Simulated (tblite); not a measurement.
# A workflow on GaH5SeO3 (SMILES [OH][Ga-]([OH])([OH])[SeH2+])

We compute a geometry optimisation (GFN1-xTB), then the harmonic vibrations, then energy and one-electron properties (GFN1-xTB), then the charge distribution (GFN1-xTB) of GaH5SeO3. Input form: a Python script.

The results are computed with tblite 0.8.0.

11 further runs of the same task are left out: 1 that didn't finish, 10 set aside as unsound or not needed.

**1. The molecule**

The species is GaH5SeO3 (10 atoms), meant as a singlet with charge 0. As SMILES, `[OH][Ga-]([OH])([OH])[SeH2+]`. Geometry: embedded from SMILES. This is one conformer, not always the lowest. The run starts from this shape.

Bond lengths: O1–Ga2 1.811 Å, Ga2–O3 1.843 Å, Ga2–O4 1.811 Å, Ga2–Se5 2.396 Å, O1–H6 0.984 Å, O3–H7 0.988 Å, O4–H8 0.989 Å, Se5–H9 1.520 Å, Se5–H10 1.548 Å. Some angles: O1–Ga2–O3 105.3°, O1–Ga2–O4 114.8°, O1–Ga2–Se5 113.9°, O3–Ga2–O4 107.1°, O3–Ga2–Se5 105.0°, O4–Ga2–Se5 109.9°, Ga2–O1–H6 114.9°, Ga2–O3–H7 106.2°, Ga2–O4–H8 110.0°, Ga2–Se5–H9 111.8°.

**2. A structure relaxation at GFN1-xTB (ddPCM ε = 4.81) (run 1)**

run.py

```python
# GFN1-xTB geometry optimisation
import json
import numpy as np
from tblite.interface import Calculator
from rdkit import Chem
from rdkit.Chem import AllChem
from scipy.optimize import minimize

rdmol = Chem.AddHs(Chem.MolFromSmiles('[OH][Ga-]([OH])([OH])[SeH2+]'))
AllChem.EmbedMolecule(rdmol, randomSeed=2919)
symbols = [a.GetSymbol() for a in rdmol.GetAtoms()]
numbers = np.array([a.GetAtomicNum() for a in rdmol.GetAtoms()])
positions = rdmol.GetConformer().GetPositions() / 0.529177210903

calc = Calculator("GFN1-xTB", numbers, positions, charge=0, uhf=0)
calc.set("verbosity", 0)
calc.set("accuracy", 0.1)
calc.add("ddX-solvation", 4.81, "pcm")
last, frames, energies, grads = [None], [], [], []

def fun(x):
    calc.update(x.reshape(-1, 3))
    last[0] = calc.singlepoint(last[0])
    return float(last[0].get('energy')), last[0].get('gradient').ravel()

def show(x):
    e, g = fun(x)
    frames.append(x.reshape(-1, 3).tolist())
    energies.append(e)
    grads.append(g.reshape(-1, 3).tolist())
    print(f"{len(energies) - 1:4d} {e:16.9f} {np.abs(g).max():12.3e} {np.linalg.norm(g):12.3e}")

print("step      energy/Eh       max grad     grad norm")
show(positions.ravel())
opt = minimize(fun, positions.ravel(), jac=True, method="BFGS", callback=show, options={"gtol": 0.0001, "maxiter": 500})
print("converged:", opt.success, "-", opt.message)
fun(opt.x)
res = last[0]
final = opt.x.reshape(-1, 3)
print("final geometry (angstrom)")
for s, p in zip(symbols, final * 0.529177210903):
    print(f"{s:<2} {p[0]:12.6f} {p[1]:12.6f} {p[2]:12.6f}")
print(f"Energy: {res.get('energy') * 27.211386:.8f} eV")
eps = np.atleast_2d(res.get("orbital-energies")) * 27.211386
occ = np.atleast_2d(res.get("orbital-occupations"))
filled = occ.sum(axis=0) if eps.shape[0] == 1 else occ[0]
homo = np.nonzero(filled > 0.5)[0].max()
print(f"HOMO {eps[0, homo]:.4f} eV")
if homo + 1 < eps.shape[1]:
    print(f"LUMO {eps[0, homo + 1]:.4f} eV, gap {eps[0, homo + 1] - eps[0, homo]:.4f} eV")
mu = res.get("dipole") * 2.541746
print(f"dipole: {np.linalg.norm(mu):.4f} D, components " + " ".join(f"{c:.4f}" for c in mu))
q = res.get("charges")
print("Charges:", " ".join(f"{s}{i + 1}={c:+.4f}" for i, (s, c) in enumerate(zip(symbols, q))))
out = {k: np.asarray(res.get(k)).tolist() for k in ("energy", "gradient", "charges", "dipole", "orbital-energies", "orbital-occupations")}
out.update(symbols=symbols, positions=(positions * 0.529177210903).tolist(), final=final.tolist(), frames=frames, step_energies=energies, grads=grads, success=bool(opt.success))
json.dump(out, open("results.json", "w"))
```

The run is started by

```bash
$ python run.py
```

What it wrote:

```text
[17:45:38] UFFTYPER: Unrecognized charge state for atom: 1
[17:45:38] UFFTYPER: Unrecognized charge state for atom: 4
step      energy/Eh       max grad     grad norm
   0    -21.553118892    3.786e-02    8.704e-02
   1    -21.559040532    3.347e-02    5.740e-02
   2    -21.565655190    2.029e-02    5.858e-02
   3    -21.569729461    2.410e-02    5.205e-02
   4    -21.573550825    2.385e-02    4.231e-02
   5    -21.576310614    1.465e-02    3.408e-02
   6    -21.577615914    1.095e-02    2.241e-02
   7    -21.578100496    7.306e-03    1.401e-02
   8    -21.578434474    4.797e-03    1.234e-02
   9    -21.578657669    4.147e-03    1.248e-02
  10    -21.578917979    5.138e-03    1.086e-02
  11    -21.579099264    3.874e-03    1.038e-02
  12    -21.579322268    4.175e-03    1.279e-02
  13    -21.579654890    5.524e-03    1.741e-02
  14    -21.580066082    8.365e-03    2.111e-02
  15    -21.580461684    8.506e-03    1.714e-02
[... 77 lines of this table left out ...]
  93    -21.585557019    1.410e-04    3.342e-04
  94    -21.585557398    1.801e-04    4.311e-04
  95    -21.585558065    2.615e-04    5.833e-04
  96    -21.585559223    3.456e-04    7.454e-04
  97    -21.585561071    4.200e-04    8.999e-04
  98    -21.585563016    4.133e-04    8.366e-04
  99    -21.585563832    2.479e-04    5.186e-04
 100    -21.585564351    9.189e-05    2.317e-04
converged: True - Optimization terminated successfully.
final geometry (angstrom)
O     -1.478823    -1.418394    -0.263848
Ga    -0.349118    -0.040869     0.029849
O     -0.510673     0.702417     1.667353
O     -0.262804     1.151003    -1.326087
Se     1.888577    -1.072248     0.054355
H     -2.096514    -1.290196    -0.987558
H     -1.288076     0.430095     2.160514
H     -0.680170     1.998694    -1.156260
H      2.336821    -0.373620    -1.109534
H      2.440777    -0.086881     0.931213
Energy: -587.37312358 eV
HOMO -11.8942 eV
LUMO -5.8149 eV, gap 6.0793 eV
dipole: 3.2854 D, components 3.2557 -0.3550 -0.2618
Charges: O1=-0.6687 Ga2=+0.5723 O3=-0.6702 O4=-0.6721 Se5=+0.1316 H6=+0.3400 H7=+0.3406 H8=+0.3402 H9=+0.1434 H10=+0.1431
```

Wall time 25 s (1 thread of Intel Xeon 6975P-C (Granite Rapids), shared host); peak memory 0.13 GiB.

Steps, from the record of the run:

| step | energy from the first frame kept (eV) | largest force (eV/Å) |
| --- | --- | --- |
| 0 | 0.0000 | 2.0093 |
| 5 | -0.6311 | 1.0150 |
| 10 | -0.7020 | 0.2908 |
| 15 | -0.7440 | 0.4523 |
| 20 | -0.7756 | 0.2665 |
| 25 | -0.7872 | 0.2361 |
| 30 | -0.8068 | 0.1167 |
| 35 | -0.8183 | 0.1538 |
| 40 | -0.8285 | 0.1819 |
| 45 | -0.8509 | 0.2100 |
| 50 | -0.8605 | 0.2697 |
| 55 | -0.8700 | 0.1003 |
| 60 | -0.8752 | 0.0678 |
| 65 | -0.8775 | 0.0881 |
| 70 | -0.8792 | 0.0736 |
| 75 | -0.8809 | 0.0569 |
| 80 | -0.8818 | 0.0514 |
| 85 | -0.8824 | 0.0114 |
| 90 | -0.8827 | 0.0140 |
| 95 | -0.8827 | 0.0145 |
| 100 | -0.8829 | 0.0058 |

After the run. Bond lengths: O1–Ga2 1.806 Å, Ga2–O3 1.806 Å, Ga2–O4 1.807 Å, Ga2–Se5 2.464 Å, O1–H6 0.960 Å, O3–H7 0.960 Å, O4–H8 0.960 Å, Se5–H9 1.430 Å, Se5–H10 1.430 Å. Some angles: O1–Ga2–O3 113.9°, O1–Ga2–O4 114.3°, O1–Ga2–Se5 104.5°, O3–Ga2–O4 114.4°, O3–Ga2–Se5 104.2°, O4–Ga2–Se5 103.9°, Ga2–O1–H6 115.0°, Ga2–O3–H7 114.9°, Ga2–O4–H8 115.4°, Ga2–Se5–H9 94.1°.

**3. Vibrational wavenumbers at GFN1-xTB (ddPCM ε = 4.81) (run 2)**

molecule.xyz

```xyz
10
start geometry
O     -1.478823    -1.418394    -0.263848
Ga    -0.349118    -0.040869     0.029849
O     -0.510673     0.702417     1.667353
O     -0.262804     1.151003    -1.326087
Se     1.888577    -1.072248     0.054355
H     -2.096514    -1.290196    -0.987558
H     -1.288076     0.430095     2.160514
H     -0.680170     1.998694    -1.156260
H      2.336821    -0.373620    -1.109534
H      2.440777    -0.086881     0.931213
```

calc.py

```python
import json
import numpy as np
from tblite.interface import Calculator
from tblite.interface import symbols_to_numbers
from ase.data import atomic_masses

symbols = list(map(str, np.loadtxt("molecule.xyz", skiprows=2, usecols=0, dtype=str, ndmin=1)))
numbers = np.array(symbols_to_numbers(symbols))
positions = np.loadtxt("molecule.xyz", skiprows=2, usecols=(1, 2, 3), ndmin=2) / 0.529177210903

xtb = Calculator("GFN1-xTB", numbers, positions, charge=0, uhf=0)
xtb.set("verbosity", 0)
xtb.set("accuracy", 0.01)
xtb.add("ddX-solvation", 4.81, "pcm")
sp = xtb.singlepoint()
h = 0.005  # bohr
n = positions.size
H, D = np.zeros((n, n)), np.zeros((n, 3))
for a in range(n):
    g, d = [], []
    for sign in (1, -1):
        x = positions.ravel().copy()
        x[a] += sign * h
        xtb.update(x.reshape(-1, 3))
        y = xtb.singlepoint()
        g.append(y.get('gradient').ravel())
        d.append(y.get('dipole'))
    H[a], D[a] = (g[0] - g[1]) / (2 * h), (d[0] - d[1]) / (2 * h)
mass = np.repeat(atomic_masses[numbers], 3)
H = (H + H.T) / 2 / np.sqrt(np.outer(mass, mass))
# project out translations and rotations
com = positions - atomic_masses[numbers] @ positions / atomic_masses[numbers].sum()
T = [np.tile(v, len(numbers)) for v in np.eye(3)] + [np.cross(com, v).ravel() for v in np.eye(3)]
U, sv, _ = np.linalg.svd((np.array(T) * np.sqrt(mass)).T)
Q = U[:, (sv > 1e-3 * sv.max()).sum():]
w, V = np.linalg.eigh(Q.T @ H @ Q)
freq = np.sign(w) * np.sqrt(np.abs(w)) * 5140.487
inten = (((Q @ V).T / np.sqrt(mass)) @ D) ** 2
inten = inten.sum(axis=1) * 974.88
print(f"E = {sp.get('energy'):.8f} Eh, max gradient {np.abs(sp.get('gradient')).max():.2e} Eh/bohr")
print("mode   frequency/cm^-1   IR/(km/mol)")
for i, (v, s) in enumerate(zip(freq, inten), 1):
    print(f"{i:4d} {v:14.2f} {s:14.3f}")
zpe = freq[freq > 0].sum() / 2 / 219474.63
print(f"imaginary modes: {(freq < -10).sum()}, zero-point energy {zpe:.6f} Eh = {zpe * 27.211386:.4f} eV")
out = {k: np.asarray(sp.get(k)).tolist() for k in ("energy", "gradient", "charges", "dipole", "orbital-energies", "orbital-occupations")}
out.update(symbols=symbols, positions=(positions * 0.529177210903).tolist(), frequencies=freq.tolist(), intensities=inten.tolist(), zpe=zpe)
json.dump(out, open("results.json", "w"))
```

The run is started by

```bash
$ python calc.py
```

What it wrote:

```text
E = -21.58556435 Eh, max gradient 9.16e-05 Eh/bohr
mode   frequency/cm^-1   IR/(km/mol)
   1          94.85         56.713
   2         106.24         15.907
   3         118.62          8.771
   4         141.93        102.608
   5         153.42        118.808
   6         161.25         61.656
   7         168.85          9.113
   8         183.38        125.566
   9         186.36        138.078
  10         229.89        385.052
  11         459.61         14.471
  12         472.57         10.849
  13         507.48        109.517
  14         518.82         87.670
  15         520.27        145.399
  16         547.39        211.558
  17         561.20        354.156
  18         577.82        441.777
  19        1069.58          2.500
  20        2416.88        109.609
  21        2455.04        156.648
  22        3671.86         33.585
  23        3672.83         39.067
  24        3675.29         60.908
imaginary modes: 0, zero-point energy 0.051649 Eh = 1.4055 eV
```

It took 23 s on 1 thread of Intel Xeon 6975P-C (Granite Rapids), shared host.

**4. Energy and one-electron properties at GFN1-xTB (ddPCM ε = 4.81) (run 3)**

start.xyz

```xyz
10

O     -1.478823    -1.418394    -0.263848
Ga    -0.349118    -0.040869     0.029849
O     -0.510673     0.702417     1.667353
O     -0.262804     1.151003    -1.326087
Se     1.888577    -1.072248     0.054355
H     -2.096514    -1.290196    -0.987558
H     -1.288076     0.430095     2.160514
H     -0.680170     1.998694    -1.156260
H      2.336821    -0.373620    -1.109534
H      2.440777    -0.086881     0.931213
```

job.py

```python
import json
import numpy as np
from tblite.interface import Calculator
from tblite.interface import symbols_to_numbers

symbols = list(map(str, np.loadtxt("start.xyz", skiprows=2, usecols=0, dtype=str, ndmin=1)))
numbers = np.array(symbols_to_numbers(symbols))
positions = np.loadtxt("start.xyz", skiprows=2, usecols=(1, 2, 3), ndmin=2) / 0.529177210903

def run(charge, uhf):
    calculator = Calculator("GFN1-xTB", numbers, positions, charge=charge, uhf=uhf)
    calculator.add("spin-polarization", 1.0)
    calculator.add("ddX-solvation", 4.81, "pcm")
    return calculator.singlepoint()

states = [[0, 0], [0, 2], [0, 4]]  # charge, unpaired electrons
runs = [run(q, n) for q, n in states]
e = np.array([x.get('energy') for x in runs])
for (q, n), x in zip(states, e):
    print(f"charge {q:+d}, {n} unpaired: E = {x:.8f} Eh, relative {(x - e[0]) * 27.211386:.4f} eV")
out = {k: np.asarray(runs[0].get(k)).tolist() for k in ("energy", "gradient", "charges", "dipole", "orbital-energies", "orbital-occupations")}
out.update(symbols=symbols, positions=(positions * 0.529177210903).tolist(), state_energies=e.tolist(), state_charges=[x.get("charges").tolist() for x in runs])
json.dump(out, open("results.json", "w"))
```

The run is started by

```bash
$ python job.py
```

What it wrote:

```text
------------------------------------------------------------
  cycle        total energy    energy error   density error
------------------------------------------------------------
      1     -21.19360482478  -2.1280101E+01   4.5711476E-01
      2     -21.56020108798  -3.6659626E-01   2.0321411E-01
      3     -21.57198092065  -1.1779833E-02   7.4522674E-02
[... 5 lines of this table left out ...]
      9     -21.58556435043  -1.0164033E-08   7.8150905E-06
------------------------------------------------------------

 total:                                   0.305 sec
------------------------------------------------------------
  cycle        total energy    energy error   density error
------------------------------------------------------------
      1     -20.79884625162  -2.0885342E+01   4.8832747E-01
      2     -21.10516679094  -3.0632054E-01   2.7707102E-01
      3     -21.06503783810   4.0128953E-02   2.3542599E-01
[... 11 lines of this table left out ...]
     15     -21.36803119456  -4.1041872E-09   5.5669145E-06
------------------------------------------------------------

 total:                                   0.531 sec
------------------------------------------------------------
  cycle        total energy    energy error   density error
------------------------------------------------------------
      1     -20.54452164697  -2.0631018E+01   5.6513736E-01
      2     -20.67838346066  -1.3386181E-01   3.3561726E-01
      3     -20.58579920909   9.2584252E-02   3.1261380E-01
[... 16 lines of this table left out ...]
     20     -21.09392826334  -1.8396769E-09   3.7016473E-06
------------------------------------------------------------

 total:                                   0.731 sec
charge +0, 0 unpaired: E = -21.58556435 Eh, relative 0.0000 eV
charge +0, 2 unpaired: E = -21.36803119 Eh, relative 5.9194 eV
charge +0, 4 unpaired: E = -21.09392826 Eh, relative 13.3781 eV
```

Run time: 1.7 s. Hardware: 1 thread of Intel Xeon 6975P-C (Granite Rapids), shared host.

Atomic charges (e):

```csv
atom,Mulliken
O1,-0.669
Ga2,+0.572
O3,-0.670
O4,-0.672
Se5,+0.132
H6,+0.340
H7,+0.341
H8,+0.340
H9,+0.143
H10,+0.143
```

**5. The charge distribution at GFN1-xTB (ddPCM ε = 4.81) (run 4)**

geom.xyz

```xyz
10

O     -1.478823    -1.418394    -0.263848
Ga    -0.349118    -0.040869     0.029849
O     -0.510673     0.702417     1.667353
O     -0.262804     1.151003    -1.326087
Se     1.888577    -1.072248     0.054355
H     -2.096514    -1.290196    -0.987558
H     -1.288076     0.430095     2.160514
H     -0.680170     1.998694    -1.156260
H      2.336821    -0.373620    -1.109534
H      2.440777    -0.086881     0.931213
```

xtb_job.py

```python
import json
import numpy as np
from tblite.interface import Calculator
from tblite.interface import symbols_to_numbers

symbols = list(map(str, np.loadtxt("geom.xyz", skiprows=2, usecols=0, dtype=str, ndmin=1)))
numbers = np.array(symbols_to_numbers(symbols))
positions = np.loadtxt("geom.xyz", skiprows=2, usecols=(1, 2, 3), ndmin=2) / 0.52917721

tb = Calculator("GFN1-xTB", numbers, positions, charge=0, uhf=0)
tb.add("ddX-solvation", 4.81, "pcm")
tb.add("bond-orders")
tb.add("molecular-multipoles")
sp = tb.singlepoint()

thr = 0.2
print(f"E(total): {sp.get('energy'):.8f} Eh")
eps = np.atleast_2d(sp.get("orbital-energies")) * 27.211386
occ = np.atleast_2d(sp.get("orbital-occupations"))
filled = occ.sum(axis=0) if eps.shape[0] == 1 else occ[0]
homo = np.nonzero(filled > 0.5)[0].max()
print("  MO   occupation   energy/eV")
for i in range(max(0, homo - 4), min(eps.shape[1], homo + 5)):
    print(f"{i + 1:4d} {filled[i]:10.4f} {eps[0, i]:12.4f}")
mu = sp.get("dipole") * 2.541746
print(f"|mu|: {np.linalg.norm(mu):.4f} D, components " + " ".join(f"{c:.4f}" for c in mu))
q = sp.get("charges")
print("atom     charge    atomic energy/Eh")
for i, (s, e) in enumerate(zip(symbols, sp.get("energies"))):
    print(f"{s:<2}{i + 1:<3} {q[i]:9.4f} {e:14.6f}")
bo = sp.get("bond-orders")
bo = bo[..., 0] if bo.ndim == 3 else bo
print("Bond orders above {}:".format(thr))
for i in range(len(symbols)):
    for k in range(i):
        if bo[i, k] > thr:
            print(f"  {symbols[k]}{k + 1}-{symbols[i]}{i + 1}  {bo[i, k]:.3f}")
print("traceless quadrupole (xx xy yy xz yz zz, e bohr^2):", np.round(sp.get("quadrupole"), 4))
out = {k: np.asarray(sp.get(k)).tolist() for k in ("energy", "gradient", "charges", "dipole", "orbital-energies", "orbital-occupations", "bond-orders", "energies", "quadrupole")}
out.update(symbols=symbols, positions=(positions * 0.529177210903).tolist())
json.dump(out, open("results.json", "w"))
```

The run is started by

```bash
$ python xtb_job.py
```

What it wrote:

```text
------------------------------------------------------------
  cycle        total energy    energy error   density error
------------------------------------------------------------
      1     -21.19360482337  -2.1280101E+01   6.4645790E-01
      2     -21.56020108792  -3.6659626E-01   2.8738816E-01
      3     -21.57198092060  -1.1779833E-02   1.0539098E-01
      4     -21.58303371294  -1.1052792E-02   5.8461542E-02
      5     -21.58544144326  -2.4077303E-03   1.0689259E-02
      6     -21.58544753535  -6.0920856E-06   5.9980032E-03
      7     -21.58556429246  -1.1675711E-04   1.6814960E-04
      8     -21.58556434027  -4.7807589E-08   7.1608162E-05
      9     -21.58556435043  -1.0164051E-08   1.1052206E-05
------------------------------------------------------------

 total:                                   0.311 sec
E(total): -21.58556435 Eh
  MO   occupation   energy/eV
  12     2.0000     -12.9007
  13     2.0000     -12.8381
  14     2.0000     -12.2234
  15     2.0000     -12.1891
  16     2.0000     -11.8942
  17     0.0000      -5.8149
  18     0.0000      -5.1701
  19     0.0000      -4.4197
  20     0.0000      -3.0163
|mu|: 3.2853 D, components 3.2556 -0.3550 -0.2618
atom     charge    atomic energy/Eh
O 1     -0.6687      -4.815610
Ga2      0.5723      -1.488119
O 3     -0.6702      -4.816704
O 4     -0.6721      -4.817498
Se5      0.1316      -3.410648
H 6      0.3400      -0.452956
H 7      0.3406      -0.452637
H 8      0.3402      -0.452819
H 9      0.1434      -0.439244
H 10     0.1431      -0.439328
Bond orders above 0.2:
  O1-Ga2  0.989
  Ga2-O3  0.986
  Ga2-O4  0.979
  Ga2-Se5  0.551
  O1-H6  0.862
  O3-H7  0.861
  O4-H8  0.862
  Se5-H9  0.961
  Se5-H10  0.961
traceless quadrupole (xx xy yy xz yz zz, e bohr^2): [ 12.6927 -12.9875  -6.6716   1.0002  -0.2793  -6.0211]
```

Run time: 0.42 s. Hardware: 1 thread of Intel Xeon 6975P-C (Granite Rapids), shared host.

Atomic charges (e):

```csv
atom,Mulliken
O1,-0.669
Ga2,+0.572
O3,-0.670
O4,-0.672
Se5,+0.132
H6,+0.340
H7,+0.341
H8,+0.340
H9,+0.143
H10,+0.143
```

**6. What came out**

```
                                    quantity         value
    run 1, GFN1-xTB: total energy at the end  -21.58556 Eh
              run 1, GFN1-xTB: dipole moment        3.29 D
                run 1, GFN1-xTB: HOMO energy     -11.89 eV
                run 1, GFN1-xTB: LUMO energy      -5.81 eV
              run 1, GFN1-xTB: HOMO–LUMO gap       6.08 eV
   run 2, GFN1-xTB: largest force on an atom    0.006 eV/Å
 run 2, GFN1-xTB: lowest harmonic wavenumber       95 cm⁻¹
run 2, GFN1-xTB: highest harmonic wavenumber     3675 cm⁻¹
          run 2, GFN1-xTB: zero-point energy  135.6 kJ/mol
```

The optimisation (run 1, GFN1-xTB) took 100 steps and changed the energy by -0.883 eV. All 24 modes (run 2, GFN1-xTB) are real, so the shape is a minimum at this level. Mulliken charges (run 3, GFN1-xTB) run from -0.67 on O4 to +0.57 on Ga2.
